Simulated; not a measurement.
# Ga2C: a trial structure relaxed, part 2 of 3

Aim: relax Ga2C from this start, YCd2 type (P-3m1, No. 164), and see where it ends.

DFT PBE, scalar-relativistic, plane waves, PAW. Earlier steps stand in the parts before.

### Step 3. Coarse relaxation

File input.yaml:

```yaml
crystal:
  lattice:
    - [4.0579315771, 0.0, 0.0]
    - [-2.0289657886, 3.5142718326, 0.0]
    - [0.0, 0.0, 2.9100396227]
  atoms:
    - { symbol: Ga, position: [0.3333333333, 0.6666666667, 0.4783] }
    - { symbol: Ga, position: [0.6666666667, 0.3333333333, 0.5217] }
    - { symbol: C, position: [0.0, 0.0, 0.0] }
basis:
  ecutwfc: 420
kpoints:
  mp_grid: { grid: [6, 6, 6] }
hamiltonian:
  xc: pbe
scf:
  occupations: { method: gaussian, width: 0.1 }
  lower_state_search: "off"
output:
  forces: true
  stress: true
  eigenvalues: true
relax:
  adjacent_minimum: "off"
  f_tol: 0.04
  max_steps: 70
  cell: { stress_tol: 0.4 }
```

On the command line:

```
$ dft run input.yaml --threads 1 --pin off --max-ram 2560MiB --backend cpu --events-out ev --progress --plain --runs-dir out
```

Log:

```text
Warning: RAYON_NUM_THREADS=1 ignored (pool sized by the plan → 1); use --threads N
Engine: dft, aarch64-unknown-linux-gnu
Pseudopotentials: kind: paw
Pseudopotential: Ga, paw, valence charge 13, recommended cutoff 420 eV (normal), Ga.paw
Pseudopotential: C, paw, valence charge 4, recommended cutoff 420 eV (normal), C.paw
Functional definition: PBE
  parameter kappa = 0.804
  parameter beta = 0.06672455060314922
  exchange = pbe_x(kappa = kappa, mu = beta*pi^2/3)
  correlation = pbe_c(beta = beta)
Crystal: 3 atoms, lattice volume = 41.499 Å³
Basis set: ecut = 420 eV, 825 PW (Γ), exchange–correlation on 60×60×40 points (8 copies of the dense FFT grid, shifted against one another)
Bands: 19, of which v1, the nominal top of the filled ones, is band 15 counted from 1 (14 counted from 0)
Symmetry: 12 space group operations
Space group: P-3m1 (ITA 164), of the structure as read, at distance tolerance 3.5e-5 Å
k-points: 34 of 216
Non-local potential: Ga, projectors of the file, l = 0: 2, l = 1: 2, l = 2: 3, l = 3: 1
Non-local potential: C, projectors of the file, l = 0: 2, l = 1: 2, l = 2: 1
PAW form: soft (Blöchl's): semilocal exchange-correlation on the pseudo side does not see the compensation charge
PAW one-centre angular grid: Ga, 590 points (default); XC on 64 Gauss nodes
PAW one-centre angular grid: C, 110 points (default); XC on 64 Gauss nodes
Initial density: superposition of atomic densities (neutral atoms: chi_scale 0, normalization atom), corrected by the library's trained network
Initial wavefunctions: pseudopotential atomic-orbital guess
Functional: x = pbe(κ = 0.804, μ = 0.2195149727645171), c = pbe(β = 0.06672455060314922)
SCF iter   1: F=—  HF=-7811.582870 eV  |F-HF|=—  |Δ(HF+E_count)|=         —  Δρ=3.71e-3  dr2=8.39e-3  ethr=1.77e-3  ⟨swp⟩=4.7  Hψ=2726  notcnv=0
preconditioner: auto → none  [metal: Δε(μ)=0.049 eV  Ē_g=14.763 eV  σ=0.100 eV  W_gap=0.27  n_scr=8 (ndim 8)  ℏωp=31.6 eV  f_vac=0.000  D(μ)=2.87/eV (n_scr^D=26)  sad-step TF]
SCF iter   2: F=—  HF=-7811.582670 eV  |F-HF|=—  |Δ(HF+E_count)|=   2.00e-4  Δρ=2.64e-3  dr2=4.67e-3  ethr=2.80e-5  ⟨swp⟩=1.1  Hψ=936  notcnv=0
SCF iter   3: F=—  HF=-7811.582251 eV  |F-HF|=—  |Δ(HF+E_count)|=   4.19e-4  Δρ=8.67e-4  dr2=1.58e-4  ethr=1.56e-5  ⟨swp⟩=2.6  Hψ=1103  notcnv=0  defer=1
SCF iter   4: F=—  HF=-7811.582065 eV  |F-HF|=—  |Δ(HF+E_count)|=   1.86e-4  Δρ=2.63e-4  dr2=2.49e-5  ethr=5.27e-7  ⟨swp⟩=2.0  Hψ=1132  notcnv=0
SCF iter   5: F=—  HF=-7811.582091 eV  |F-HF|=—  |Δ(HF+E_count)|=   2.65e-5  Δρ=4.62e-5  dr2=6.37e-7  ethr=8.32e-8  ⟨swp⟩=2.1  Hψ=770  notcnv=0
SCF iter   6: F=-7811.582092 eV  HF=-7811.582092 eV  |F-HF|=6.83e-9  |Δ(HF+E_count)|=   2.84e-7  Δρ=1.51e-5  dr2=6.59e-8  ethr=3.33e-10  ⟨swp⟩=5.2  Hψ=2962  notcnv=0
SCF 1 converged in 6 iterations: F = -7811.582092 eV  dr2 = 6.59e-8
relax step   1: F+E_penalty+E_count = -7811.58209167 eV  Δ(F+E_penalty+E_count) = +0.000e0 eV  max|allowed force component| = 3.659e-1 eV/Å  Δτ_max = 0.0000 Å  P = +10.055 GPa  Ω = 41.499 Å³  (6 SCF iters, dr2 threshold 1.00e-7 eV, accepted)
Crystal: 3 atoms, lattice volume = 45.061 Å³
Basis set: ecut = 420 eV, 869 PW (Γ), exchange–correlation on 60×60×40 points (8 copies of the dense FFT grid, shifted against one another)
Initial density: handed on by an earlier stage of this run
Initial wavefunctions: those handed on with the density
iter 1 solved again at ethr=2.00e-5 eV; its pass at ethr=3.10e-3 eV (dr2=6.01e-3 eV) is discarded
SCF iter   1: F=—  HF=-7811.732088 eV  |F-HF|=—  |Δ(HF+E_count)|=         —  Δρ=3.73e-3  dr2=6.38e-3  ethr=2.00e-5  ⟨swp⟩=2.0  Hψ=4196  notcnv=0
preconditioner: auto → none  [metal: Δε(μ)=0.042 eV  Ē_g=14.484 eV  σ=0.100 eV  W_gap=0.23  n_scr=8 (ndim 8)  ℏωp=30.3 eV  f_vac=0.000  D(μ)=2.58/eV (n_scr^D=26)]
SCF iter   2: F=—  HF=-7811.731069 eV  |F-HF|=—  |Δ(HF+E_count)|=   1.02e-3  Δρ=1.46e-3  dr2=7.05e-4  ethr=2.00e-5  ⟨swp⟩=2.2  Hψ=1156  notcnv=0
SCF iter   3: F=—  HF=-7811.731018 eV  |F-HF|=—  |Δ(HF+E_count)|=   5.11e-5  Δρ=4.84e-4  dr2=7.17e-5  ethr=2.35e-6  ⟨swp⟩=2.0  Hψ=1072  notcnv=0
SCF iter   4: F=—  HF=-7811.731007 eV  |F-HF|=—  |Δ(HF+E_count)|=   1.04e-5  Δρ=1.34e-4  dr2=3.55e-6  ethr=2.39e-7  ⟨swp⟩=2.0  Hψ=1150  notcnv=0
iter 5 did not close the SCF: its close was put off for the readings that it lacked (scf_convergence_deferred on its scf_iter line)
SCF iter   5: F=-7811.731010 eV  HF=-7811.731010 eV  |F-HF|=1.06e-8  |Δ(HF+E_count)|=   2.88e-6  Δρ=1.27e-5  dr2=3.80e-8  ethr=1.18e-8  ⟨swp⟩=2.8  Hψ=1119  notcnv=0
SCF iter   6: F=-7811.731010 eV  HF=-7811.731010 eV  |F-HF|=1.72e-9  |Δ(HF+E_count)|=   1.69e-8  Δρ=1.88e-6  dr2=2.16e-9  ethr=1.27e-10  ⟨swp⟩=2.5  Hψ=2149  notcnv=0
SCF 2 converged in 6 iterations: F = -7811.731010 eV  dr2 = 2.16e-9
relax step   2: F+E_penalty+E_count = -7811.73101002 eV  Δ(F+E_penalty+E_count) = -1.489e-1 eV  max|allowed force component| = 4.742e-1 eV/Å  Δτ_max = 0.0363 Å  P = +1.988 GPa  Ω = 45.061 Å³  energy of the carried Pulay correction = -3.397e-3 eV  (6 SCF iters, dr2 threshold 3.00e-7 eV, accepted)
Crystal: 3 atoms, lattice volume = 47.413 Å³
Basis set: ecut = 420 eV, 917 PW (Γ), exchange–correlation on 60×60×40 points (8 copies of the dense FFT grid, shifted against one another)
iter 1 solved again at ethr=7.21e-5 eV; its pass at ethr=3.10e-3 eV (dr2=2.16e-2 eV) is discarded
SCF iter   1: F=—  HF=-7812.013181 eV  |F-HF|=—  |Δ(HF+E_count)|=         —  Δρ=1.08e-2  dr2=2.25e-2  ethr=7.21e-5  ⟨swp⟩=1.8  Hψ=4491  notcnv=0
preconditioner: auto → none  [metal: Δε(μ)=0.041 eV  Ē_g=14.277 eV  σ=0.100 eV  W_gap=0.23  n_scr=8 (ndim 8)  ℏωp=29.5 eV  f_vac=0.000  D(μ)=2.31/eV (n_scr^D=26)]
SCF iter   2: F=—  HF=-7812.011722 eV  |F-HF|=—  |Δ(HF+E_count)|=   1.46e-3  Δρ=4.66e-3  dr2=4.24e-3  ethr=7.21e-5  ⟨swp⟩=2.0  Hψ=1040  notcnv=0
SCF iter   3: F=—  HF=-7812.012237 eV  |F-HF|=—  |Δ(HF+E_count)|=   5.15e-4  Δρ=1.25e-3  dr2=4.41e-4  ethr=1.41e-5  ⟨swp⟩=2.0  Hψ=1122  notcnv=0
SCF iter   4: F=—  HF=-7812.011916 eV  |F-HF|=—  |Δ(HF+E_count)|=   3.21e-4  Δρ=2.12e-4  dr2=9.48e-6  ethr=1.47e-6  ⟨swp⟩=2.0  Hψ=1149  notcnv=0
SCF iter   5: F=—  HF=-7812.011929 eV  |F-HF|=—  |Δ(HF+E_count)|=   1.31e-5  Δρ=4.01e-5  dr2=3.48e-7  ethr=3.16e-8  ⟨swp⟩=3.0  Hψ=1175  notcnv=0
SCF iter   6: F=-7812.011929 eV  HF=-7812.011929 eV  |F-HF|=1.00e-9  |Δ(HF+E_count)|=   7.00e-8  Δρ=3.88e-6  dr2=4.61e-9  ethr=1.00e-9  ⟨swp⟩=6.4  Hψ=3033  notcnv=0
SCF 3 converged in 6 iterations: F = -7812.011929 eV  dr2 = 4.61e-9
relax step   3: F+E_penalty+E_count = -7812.01192934 eV  Δ(F+E_penalty+E_count) = -2.809e-1 eV  max|allowed force component| = 8.491e-1 eV/Å  Δτ_max = 0.1951 Å  P = -3.822 GPa  Ω = 47.413 Å³  energy of the carried Pulay correction = -5.493e-3 eV  (6 SCF iters, dr2 threshold 3.00e-7 eV, accepted)
[... from here on, the SCF cycles and remarks between the steps are left out ...]
relax step   4: F+E_penalty+E_count = -7812.38245009 eV  Δ(F+E_penalty+E_count) = -3.705e-1 eV  max|allowed force component| = 7.766e-1 eV/Å  Δτ_max = 0.1964 Å  P = -6.922 GPa  Ω = 48.033 Å³  energy of the carried Pulay correction = -6.027e-3 eV  (6 SCF iters, dr2 threshold 3.00e-7 eV, accepted)
relax step   5: F+E_penalty+E_count = -7812.75834140 eV  Δ(F+E_penalty+E_count) = -3.759e-1 eV  max|allowed force component| = 6.490e-1 eV/Å  Δτ_max = 0.1049 Å  P = -7.208 GPa  Ω = 47.159 Å³  energy of the carried Pulay correction = -5.272e-3 eV  (6 SCF iters, dr2 threshold 3.00e-7 eV, accepted)
relax step   6: F+E_penalty+E_count = -7813.07877209 eV  Δ(F+E_penalty+E_count) = -3.204e-1 eV  max|allowed force component| = 5.023e-1 eV/Å  Δτ_max = 0.0374 Å  P = -6.188 GPa  Ω = 45.500 Å³  energy of the carried Pulay correction = -3.797e-3 eV  (6 SCF iters, dr2 threshold 3.00e-7 eV, accepted)
relax step   7: F+E_penalty+E_count = -7813.41330469 eV  Δ(F+E_penalty+E_count) = -3.345e-1 eV  max|allowed force component| = 5.829e-1 eV/Å  Δτ_max = 0.0120 Å  P = -6.215 GPa  Ω = 43.880 Å³  energy of the carried Pulay correction = -2.303e-3 eV  (6 SCF iters, dr2 threshold 3.00e-7 eV, accepted)
relax step   8: F+E_penalty+E_count = -7813.90361607 eV  Δ(F+E_penalty+E_count) = -4.903e-1 eV  max|allowed force component| = 3.212e-3 eV/Å  Δτ_max = 0.0509 Å  P = -2.340 GPa  Ω = 40.800 Å³  energy of the carried Pulay correction = +7.014e-4 eV  (6 SCF iters, dr2 threshold 3.00e-7 eV, accepted)
relax step   9: F+E_penalty+E_count = -7814.33285077 eV  Δ(F+E_penalty+E_count) = -4.292e-1 eV  max|allowed force component| = 2.507e-1 eV/Å  Δτ_max = 0.0104 Å  P = +1.100 GPa  Ω = 38.176 Å³  energy of the carried Pulay correction = +3.444e-3 eV  (7 SCF iters, dr2 threshold 3.00e-7 eV, accepted)
relax step  10: F+E_penalty+E_count = -7814.50523237 eV  Δ(F+E_penalty+E_count) = -1.724e-1 eV  max|allowed force component| = 3.413e-1 eV/Å  Δτ_max = 0.0185 Å  P = +2.759 GPa  Ω = 36.567 Å³  energy of the carried Pulay correction = +5.217e-3 eV  (7 SCF iters, dr2 threshold 3.00e-7 eV, accepted)
relax step  11: F+E_penalty+E_count = -7814.42322054 eV  Δ(F+E_penalty+E_count) = +8.201e-2 eV  max|allowed force component| = 1.085e0 eV/Å  Δτ_max = 0.0608 Å  P = -3.052 GPa  Ω = 38.049 Å³  energy of the carried Pulay correction = +3.581e-3 eV  (6 SCF iters, dr2 threshold 3.00e-7 eV, rejected (line search))
relax step  12: F+E_penalty+E_count = -7814.51871029 eV  Δ(F+E_penalty+E_count) = -1.348e-2 eV  max|allowed force component| = 8.647e-3 eV/Å  Δτ_max = 0.0148 Å  P = -0.713 GPa  Ω = 37.298 Å³  energy of the carried Pulay correction = +4.403e-3 eV  (7 SCF iters, accepted)
relax step  13: F+E_penalty+E_count = -7814.51922870 eV  Δ(F+E_penalty+E_count) = -5.184e-4 eV  max|allowed force component| = 7.328e-3 eV/Å  Δτ_max = 0.0001 Å  P = +0.036 GPa  Ω = 37.140 Å³  energy of the carried Pulay correction = +4.577e-3 eV  (6 SCF iters, dr2 threshold 3.00e-7 eV, accepted)
relax step  14: F+E_penalty+E_count = -7814.83653756 eV  Δ(F+E_penalty+E_count) = -3.173e-1 eV  max|allowed force component| = 1.589e-2 eV/Å  Δτ_max = 0.0000 Å  P = +7.563 GPa  Ω = 37.140 Å³  stress off target by 2.14e1 GPa  SCF on the basis re-selected at this cell (its energy is not comparable with the rows above)  (7 SCF iters)
relax step  15: F+E_penalty+E_count = -7814.94854871 eV  Δ(F+E_penalty+E_count) = -1.120e-1 eV  max|allowed force component| = 8.209e-2 eV/Å  Δτ_max = 0.0062 Å  P = +4.750 GPa  Ω = 37.913 Å³  energy of the carried Pulay correction = -9.971e-4 eV  (6 SCF iters, dr2 threshold 3.00e-7 eV, accepted)
relax step  16: F+E_penalty+E_count = -7815.04721235 eV  Δ(F+E_penalty+E_count) = -9.866e-2 eV  max|allowed force component| = 1.064e-1 eV/Å  Δτ_max = 0.0134 Å  P = +2.106 GPa  Ω = 38.876 Å³  energy of the carried Pulay correction = -2.213e-3 eV  (6 SCF iters, dr2 threshold 3.00e-7 eV, accepted)
relax step  17: F+E_penalty+E_count = -7815.11974619 eV  Δ(F+E_penalty+E_count) = -7.253e-2 eV  max|allowed force component| = 3.111e-2 eV/Å  Δτ_max = 0.0137 Å  P = +1.594 GPa  Ω = 39.106 Å³  energy of the carried Pulay correction = -2.501e-3 eV  (6 SCF iters, dr2 threshold 3.00e-7 eV, accepted)
relax step  18: F+E_penalty+E_count = -7815.12671562 eV  Δ(F+E_penalty+E_count) = -6.969e-3 eV  max|allowed force component| = 7.737e-2 eV/Å  Δτ_max = 0.0137 Å  P = +1.221 GPa  Ω = 39.616 Å³  energy of the carried Pulay correction = -3.132e-3 eV  (6 SCF iters, dr2 threshold 3.00e-7 eV, accepted)
relax step  19: F+E_penalty+E_count = -7815.13272140 eV  Δ(F+E_penalty+E_count) = -6.006e-3 eV  max|allowed force component| = 1.133e-2 eV/Å  Δτ_max = 0.0038 Å  P = -0.371 GPa  Ω = 40.016 Å³  energy of the carried Pulay correction = -3.615e-3 eV  (6 SCF iters, dr2 threshold 3.00e-7 eV, accepted)
relax step  20: F+E_penalty+E_count = -7815.14469773 eV  Δ(F+E_penalty+E_count) = -1.198e-2 eV  max|allowed force component| = 1.402e-2 eV/Å  Δτ_max = 0.0000 Å  P = -0.003 GPa  Ω = 40.016 Å³  stress off target by 6.03e-1 GPa  SCF on the basis re-selected at this cell (its energy is not comparable with the rows above)  (6 SCF iters)
relax step  21: F+E_penalty+E_count = -7815.14503381 eV  Δ(F+E_penalty+E_count) = -3.361e-4 eV  max|allowed force component| = 5.440e-3 eV/Å  Δτ_max = 0.0016 Å  P = +0.037 GPa  Ω = 40.062 Å³  energy of the carried Pulay correction = -5.131e-5 eV  (6 SCF iters, dr2 threshold 3.00e-7 eV, accepted)
iter 1 solved again at ethr=1.01e-8 eV; its pass at ethr=3.10e-3 eV (dr2=3.04e-6 eV) is discarded
SCF iter   1: F=—  HF=-7815.145051 eV  |F-HF|=—  |Δ(HF+E_count)|=         —  Δρ=1.57e-4  dr2=2.10e-7  ethr=1.01e-8  ⟨swp⟩=3.2  Hψ=4641  notcnv=0
preconditioner: auto → none  [insulator: Δε(μ)=0.171 eV  Ē_g=16.131 eV  σ=0.100 eV  W_gap=0.71  n_scr=8 (ndim 8)  ℏωp=32.1 eV  f_vac=0.000  D(μ)=0.55/eV (n_scr^D=2)  ε∞_Penn≈5.0]
SCF iter   2: F=—  HF=-7815.145109 eV  |F-HF|=—  |Δ(HF+E_count)|=   5.82e-5  Δρ=7.85e-5  dr2=5.33e-8  ethr=7.01e-10  ⟨swp⟩=1.1  Hψ=652  notcnv=0
iter 3 did not close the SCF: its close was put off for the readings that it lacked (scf_convergence_deferred on its scf_iter line)
SCF iter   3: F=-7815.145125 eV  HF=-7815.145125 eV  |F-HF|=2.01e-9  |Δ(HF+E_count)|=   1.53e-5  Δρ=2.48e-6  dr2=1.31e-9  ethr=1.78e-10  ⟨swp⟩=1.4  Hψ=708  notcnv=0
iter 4 did not close the SCF: its close was put off for the readings that it lacked (scf_convergence_deferred on its scf_iter line)
SCF iter   4: F=-7815.145125 eV  HF=-7815.145125 eV  |F-HF|=9.09e-12  |Δ(HF+E_count)|=   3.90e-9  Δρ=2.25e-7  dr2=1.56e-11  ethr=4.38e-12  ⟨swp⟩=2.0  Hψ=1157  notcnv=0
iter 5 did not close the SCF: its close was put off for the readings that it lacked (scf_convergence_deferred on its scf_iter line)
SCF iter   5: F=-7815.145125 eV  HF=-7815.145125 eV  |F-HF|=4.55e-12  |Δ(HF+E_count)|=  1.82e-12  Δρ=8.81e-8  dr2=1.39e-12  ethr=1.00e-12  ⟨swp⟩=1.0  Hψ=646  notcnv=0
iter 6 did not close the SCF: its close was put off for the readings that it lacked (scf_convergence_deferred on its scf_iter line)
SCF iter   6: F=-7815.145125 eV  HF=-7815.145125 eV  |F-HF|=4.55e-12  |Δ(HF+E_count)|=  1.82e-12  Δρ=2.67e-8  dr2=1.04e-13  ethr=1.00e-12  ⟨swp⟩=1.0  Hψ=646  notcnv=0
SCF iter   7: F=-7815.145125 eV  HF=-7815.145125 eV  |F-HF|=3.64e-12  |Δ(HF+E_count)|=  4.55e-12  Δρ=4.95e-9  dr2=6.47e-15  ethr=1.00e-12  ⟨swp⟩=1.0  Hψ=1428  notcnv=0
SCF 22 converged in 7 iterations: F = -7815.145125 eV  dr2 = 6.47e-15
relax step  22: F+E_penalty+E_count = -7815.14512454 eV  Δ(F+E_penalty+E_count) = -9.073e-5 eV  max|allowed force component| = 5.317e-3 eV/Å  Δτ_max = 0.0000 Å  P = +0.037 GPa  Ω = 40.062 Å³  stress off target by 9.63e-2 GPa  SCF on the basis re-selected at this cell (its energy is not comparable with the rows above)  (7 SCF iters)
basis re-selected at this cell: Δ(F+E_penalty+E_count) = -9.073e-5 eV, ΔP = -0.000 GPa vs the last step (what re-selecting the basis moved, of the pressure what is left beyond the Pulay correction that the steps carried, after the strain that the cell walked since its last selection, with what the two solves' SCF thresholds leave and, on support functions, any second-order correction that the steps lacked; it is no measure of the basis error at this ecutwfc). This SCF's stress stands 9.63e-2 GPa from its target on what of the cell is left free (relax.cell.stress_tol is 4.00e-1 GPa) and its largest allowed force component is 5.32e-3 eV/Å (relax.f_tol is 4.00e-2 eV/Å): within both
SCF converged after 7 iterations
Free energy (F): -7815.145125 eV
Harris-Foulkes:  -7815.145125 eV  (|F-HF|=3.64e-12)
Internal energy: -7815.142389 eV  (E = F + TS)
E sigma→0 (E₀):  -7815.143757 eV
Entropy (-TS):   -0.002735 eV (-0.912 meV/atom)
Fermi energy:    11.061888 eV
--- Per-component energies (eV) ---
  E_band       = -20.071374
  E_kinetic    = 318.363431
  E_local      = -3575.547890  (includes V_loc(G=0)·N_el)
  E_nonlocal   = 878.178759
  E_hartree    = 1683.013303
  E_xc         = -185.469466
  E_vxc        = -174.719992  (∫ρ·V_xc dr)
  E_paw        = -4078.671801  (= ΣΔE_a)
  E_vpaw       = -832.372122  (= ΣTr[D̂ρ^β])
  E_aug_tail   = -0.000167  (compensation charges beyond the density's cutoff)
  E_ewald      = -2855.008560
  E_smearing   = -0.002735  (= −TS)
  E_closure    = 0.000000  (closes the sum)
  Σ components = -7815.145125   (vs F -7815.145125, Δ=0.00e0)
--- Forces (eV/Å), atoms counted from 1 ---
  atom   1  Ga     0.00000000     0.00000000    -0.00531715
  atom   2  Ga    -0.00000000    -0.00000000     0.00531715
  atom   3  C     -0.00000000     0.00000000     0.00000000
  max |Σ_I F_I| component: 8.67e-19 eV/Å
--- Stress (GPa, compression-positive) ---
        0.096326       0.000000       0.000000
        0.000000       0.096326       0.000000
        0.000000       0.000000      -0.083074
  P = ⅓ Tr σ = 0.0365 GPa (0.365 kbar)
--- Band table (eV; the first three rows and the last of 34) ---
  k-point 0: bands = ["-3.9234", "-3.8457", "-3.8457", "-3.8099", "-3.8099", "-3.7373", "-3.7373", "-3.7314", "-3.5999", "-3.5999", "-3.2894", "5.3274", "5.5034", "10.9141", "10.9141", "15.4009", "17.1752", "17.1752", "17.5909"]
  k-point 1: bands = ["-3.9132", "-3.8785", "-3.8785", "-3.7836", "-3.7836", "-3.7442", "-3.7357", "-3.7357", "-3.5949", "-3.5949", "-3.1751", "3.5124", "7.6600", "10.9204", "10.9204", "15.2335", "17.3655", "17.3655", "17.4263"]
  k-point 2: bands = ["-3.9044", "-3.9044", "-3.8807", "-3.8058", "-3.8058", "-3.7801", "-3.6871", "-3.6871", "-3.5954", "-3.5954", "-2.9132", "2.1493", "10.0284", "10.9334", "10.9334", "14.4322", "17.2958", "17.8693", "17.8693"]
  k-point 33: bands = ["-4.1916", "-3.9038", "-3.9038", "-3.7533", "-3.7185", "-3.7124", "-3.7079", "-3.7079", "-3.6143", "-3.6143", "1.5080", "4.7027", "4.7027", "7.3814", "8.3511", "8.3511", "16.9729", "18.5963", "18.5963"]
--- Relaxed structure (19 steps of the walk, 18 accepted, 3 SCFs on fresh bases) ---
  F+E_penalty+E_count = -7815.14512454 eV   max|allowed force component| = 5.317e-3 eV/Å   (the final SCF, on the basis selected at the relaxed cell)
  cell:  # Å, volume = 40.0622 Å³
    - [3.2142752674369235, 2.286570762897942e-11, 4.966918029172914e-17]
    - [-1.6071376337382643, 2.7836440363449633, 4.9669180291729164e-17]
    - [3.5618955107474203e-17, 6.169383995967385e-17, 4.47752678353943]
  atoms:
    - { symbol: Ga, position: [0.3333333333333333, 0.6666666666666667, 0.24311355305429178] }
    - { symbol: Ga, position: [0.6666666666666667, 0.3333333333333333, 0.7568864469457082] }
    - { symbol: C, position: [-7.289223243858989e-34, -3.6954035514574415e-34, -1.9870559635968954e-19] }
```

Run time: 45 s. Hardware: 1 thread of Arm Neoverse V1, shared host; peak memory 0.32 GiB.

Step by step:

```
step  energy from step 1 (eV/cell)  largest force component (eV/Å)  pressure (GPa)  volume (Å³)
   1                        0.0000                          0.3659           10.06        41.50
   2                       -0.1489                          0.4742            1.99        45.06
   3                       -0.4298                          0.8491           -3.82        47.41
   4                       -0.8004                          0.7766           -6.92        48.03
   5                       -1.1762                          0.6490           -7.21        47.16
   6                       -1.4967                          0.5023           -6.19        45.50
   7                       -1.8312                          0.5829           -6.22        43.88
   8                       -2.3215                          0.0032           -2.34        40.80
   9                       -2.7508                          0.2507            1.10        38.18
  10                       -2.9231                          0.3413            2.76        36.57
  11                       -2.8411                          1.0855           -3.05        38.05
  12                       -2.9366                          0.0086           -0.71        37.30
  13                       -2.9371                          0.0073            0.04        37.14
  14                       -3.2544                          0.0159            7.56        37.14
  15                       -3.3665                          0.0821            4.75        37.91
  16                       -3.4651                          0.1064            2.11        38.88
  17                       -3.5377                          0.0311            1.59        39.11
  18                       -3.5446                          0.0774            1.22        39.62
  19                       -3.5506                          0.0113           -0.37        40.02
  20                       -3.5626                          0.0140            0.00        40.02
  21                       -3.5629                          0.0054            0.04        40.06
  22                       -3.5630                          0.0053            0.04        40.06
```

Step 1 is the start. Steps 14, 20, 22 each repeat the geometry before them on a plane-wave basis chosen anew, so the energy can jump there without any move. Step 11 was tried and not accepted.

|  | before | after | change |
| --- | --- | --- | --- |
| a (Å) | 4.058 | 3.214 | -20.8 % |
| b (Å) | 4.058 | 3.214 | -20.8 % |
| c (Å) | 2.910 | 4.478 | +53.9 % |
| volume (Å³/atom) | 13.83 | 13.35 | -3.5 % |
| shortest distance (Å) | 2.346 | 2.151 | -8.3 % |
| space group (0.01 Å) | P-3m1 | P-3m1 | same |

The run keeps the 12 symmetry operations of the start, so it could not have lowered the symmetry.

[end of part 2 of 3]
